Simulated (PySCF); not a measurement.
# One shape, several levels: SnH2 (SMILES [H][Sn][H])

Aim: a comparison of 5 runs (B2PLYP/STO-3G, M06-2X/STO-3G, UPBE0/STO-3G, UMP2/STO-3G, CCSDT/STO-3G) of SnH2. Input form: a Python script.

Program for the calculation: PySCF 2.14.0.

10 further runs of the same task are left out: 1 that didn't finish, 9 set aside as unsound or not needed.

## (1) The structure to begin with

SnH2 has 3 atoms, charge 0, and is taken as a singlet. As SMILES, `[H][Sn][H]`. The Sn1–H2 distance was set to 2.160 Å, away from the relaxed value.

Bond lengths: Sn1–H3 1.800 Å.

## (2) The energy at B2PLYP/STO-3G (run 1)

mol.xyz

```xyz
3
H2Sn
Sn    -0.241131    -0.007078    -1.132675
H      1.236480    -0.017770     0.442810
H     -1.487931     0.028412     0.164655
```

input.py

```python
from pyscf import gto, dft, mp

mol = gto.Mole()
mol.atom = 'mol.xyz'
mol.basis = 'sto-3g'
mol.verbose = 3
mol.max_memory = 1860
mol.build()

mf = dft.RKS(mol, xc='0.53*HF + 0.47*B88, 0.73*LYP')
mf.grids.level = 5
mf.conv_tol = 1e-10
mf.kernel()
if not mf.converged:
    mf = mf.newton().run(mf.mo_coeff, mf.mo_occ)

pt = mp.MP2(mf, frozen=18).run()
energy = mf.e_tot + 0.27 * pt.e_corr
print('PT2 part  %.8f' % (0.27 * pt.e_corr))
print(f'total energy: {energy:.8f} hartree')
```

Command:

```console
$ OMP_NUM_THREADS=1 python input.py
```

Log:

```text
converged SCF energy = -5965.89495404098
E(RMP2) = -5965.95119826476  E_corr = -0.0562442237801814
E(SCS-RMP2) = -5965.96229741296  E_corr = -0.0673433719781322
PT2 part  -0.01518594
total energy: -5965.91013998 hartree
```

It took 1.2 s on 1 thread of AMD EPYC 9R45 (Zen 5), shared host; peak memory 0.22 GiB.

## (3) The energy at M06-2X/STO-3G (run 2)

mol.xyz: that of step 2 with these lines changed.

```diff
@@ -1,3 +1,3 @@
 3
-H2Sn
+
 Sn    -0.241131    -0.007078    -1.132675
```

input.py

```python
from pyscf import gto, dft

mol = gto.M(
    atom='mol.xyz',
    verbose=3,
    charge=0,
    basis='sto-3g',
    max_memory=1860,
)

mf = dft.RKS(mol)
mf.xc = 'm06-2x'
mf.grids.level = 5
mf.conv_tol = 1e-10
mf.kernel()
if not mf.converged:
    mf = mf.newton().run(mf.mo_coeff, mf.mo_occ)

e_tot = mf.e_tot
print(f'total energy: {e_tot:.8f} hartree')
```

Command:

```console
$ OMP_NUM_THREADS=1 python input.py
```

Log:

```text
converged SCF energy = -5966.57718496248
total energy: -5966.57718496 hartree
```

Run time: 1.6 s. Hardware: 1 thread of AMD EPYC 9R45 (Zen 5), shared host; peak memory 0.22 GiB.

Runs 3 to 4 aren't shown in full; the table further down has their settings and results.

## (4) A single-point energy at CCSDT/STO-3G (run 5)

calc.py

```python
from pyscf import gto, cc

mol = gto.M(
    atom=[
    ('Sn', (-0.241131, -0.007078, -1.132675)),
    ('H', (1.236480, -0.017770, 0.442810)),
    ('H', (-1.487931, 0.028412, 0.164655)),
],
    verbose=3,
    charge=0,
    max_memory=1860,
    basis='sto-3g',
)

hf = mol.RHF()
hf.conv_tol = 1e-10
hf.kernel()
if not hf.converged:
    hf = hf.newton().run(hf.mo_coeff, hf.mo_occ)

mycc = cc.CCSDT(hf, frozen=18)
mycc.kernel()
e_tot = mycc.e_tot
print(f'total energy: {e_tot:.8f} hartree')
```

Command:

```console
$ OMP_NUM_THREADS=1 python calc.py
```

Log:

```text
converged SCF energy = -5964.32356288969
_make_eris_incore_RCCSDT

WARN: A large `blksize` is being used, which may cause large memory consumption
      for storing contraction intermediates. If memory is sufficient, consider using
      `pyscf.cc.rccsdt_highm.RCCSDT` instead.

RCCSDT converged
E(RCCSDT) = -5964.390719595422   E_corr = -0.06715670573578646
E_corr(same-spin) = -9.54373773670569e-05
E_corr(oppo-spin) = -0.0670612683584194
total energy: -5964.39071960 hartree
```

Wall time 0.67 s (1 thread of AMD EPYC 9R45 (Zen 5), shared host); peak memory 0.12 GiB.

## (5) All runs side by side

| run | level | frozen core orbitals | follow instability | energy (Eh) | dipole moment (D) of the reference | HOMO energy (eV) | LUMO energy (eV) | wall time |
| --- | --- | --- | --- | --- | --- | --- | --- | --- |
| 1 | B2PLYP/STO-3G | 18 | – | -5965.910140 | 0.77 | -3.91 | 1.90 | 1.2 s |
| 2 | M06-2X/STO-3G | – | – | -5966.577185 | 0.68 | -4.12 | 1.25 | 1.6 s |
| 3 | UPBE0/STO-3G | – | yes | -5966.107651 | 0.64 | -3.18 | 0.47 | 3.6 s |
| 4 | UMP2/STO-3G | 18 | yes | -5964.361334 | 1.07 | -5.39 | 4.63 | 0.52 s |
| 5 | CCSDT/STO-3G | 18 | – | -5964.390720 | 0.83 | -5.14 | 4.35 | 0.67 s |

## (6) Results

| quantity | value |
| --- | --- |
| run 5: total energy | -5964.39072 Eh |
| run 5: dipole moment (Hartree–Fock density) | 0.83 D |
| run 5: HOMO energy (Hartree–Fock orbitals) | -5.14 eV |
| run 5: LUMO energy (Hartree–Fock orbitals) | 4.35 eV |
| run 5: HOMO–LUMO gap (Hartree–Fock orbitals) | 9.49 eV |
| run 5: correlation energy (18 core orbitals frozen) | -67.2 mEh |
| run 5: T1 diagnostic | 0.010 |

Over runs 1, 2, 3 the dipole moment (its size) runs from 0.64 D (UPBE0/STO-3G) to 0.77 D (B2PLYP/STO-3G). A double hybrid's value is that of its SCF part. Over runs 1, 2, 3 the HOMO–LUMO gap runs from 3.64 eV (UPBE0/STO-3G) to 5.80 eV (B2PLYP/STO-3G). Totals of different functionals can't be ranked against each other. In runs 1, 2, 3, 4, 5 the basis is minimal, so the values are rough. In runs 1, 2, 3, 4, 5 relativity is left out where basis or elements ask for it. Spin contamination of the reference: run 4 ⟨S²⟩ = 0.25. All runs together took 7.6 s, the longest 3.6 s.
